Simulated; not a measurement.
# HoN: the cost of one run

Program: an electronic-structure code. Level of theory: DFT r²SCAN, scalar-relativistic, plane waves, PAW (the target; the first runs use scalar-relativistic PBE). These are calculated values, not measurements.

## Step 1: Starting point

The structure is cubic, space group Pm-3m (No. 221). Conventional cell: a = 2.930 Å, b = 2.930 Å, c = 2.930 Å, α = 90.00°, β = 90.00°, γ = 90.00°. Ho (site symmetry m-3m) is surrounded by 8 N at 2.54 Å. N (site symmetry m-3m) has 8 Ho at 2.54 Å in its first shell of neighbours.

Structure file:

```xyz
2
Lattice="2.9298 0.0000 0.0000 0.0000 2.9298 0.0000 0.0000 0.0000 2.9298" Properties=species:S:1:pos:R:3 pbc="T T T"
Ho    0.0000    0.0000    0.0000
N     1.4649    1.4649    1.4649
```

Starting moments: Ho 4.00 μB.

## Step 2: At the starting volume (PBE, 6×6×6 mesh)

Input file input.yaml:

```yaml
crystal:
  lattice:
    - [2.9298112837, 0.0, 0.0]
    - [0.0, 2.9298112837, 0.0]
    - [0.0, 0.0, 2.9298112837]
  atoms:
    - { symbol: Ho, position: [0.0, 0.0, 0.0], spin: 4.0 }
    - { symbol: "N", position: [0.5, 0.5, 0.5] }
basis:
  ecutwfc: 420
  ecutrho_ratio: 4
kpoints:
  mp_grid: { grid: [6, 6, 6] }
hamiltonian:
  xc: pbe
scf:
  occupations: { method: gaussian, width: 0.05 }
output:
  forces: true
  stress: true
  eigenvalues: true
  populations: true
magnetization:
  spin_polarized: true
```

Launch:

```bash
$ dft run input.yaml --threads 2 --pin off --max-ram 2662MiB --backend cpu --events-out ev --progress --plain --runs-dir out
```

Q: Estimate wall time and peak memory on 2 threads of Arm Neoverse V2, shared host.

About 6.1 s, with a peak of 0.29 GiB.
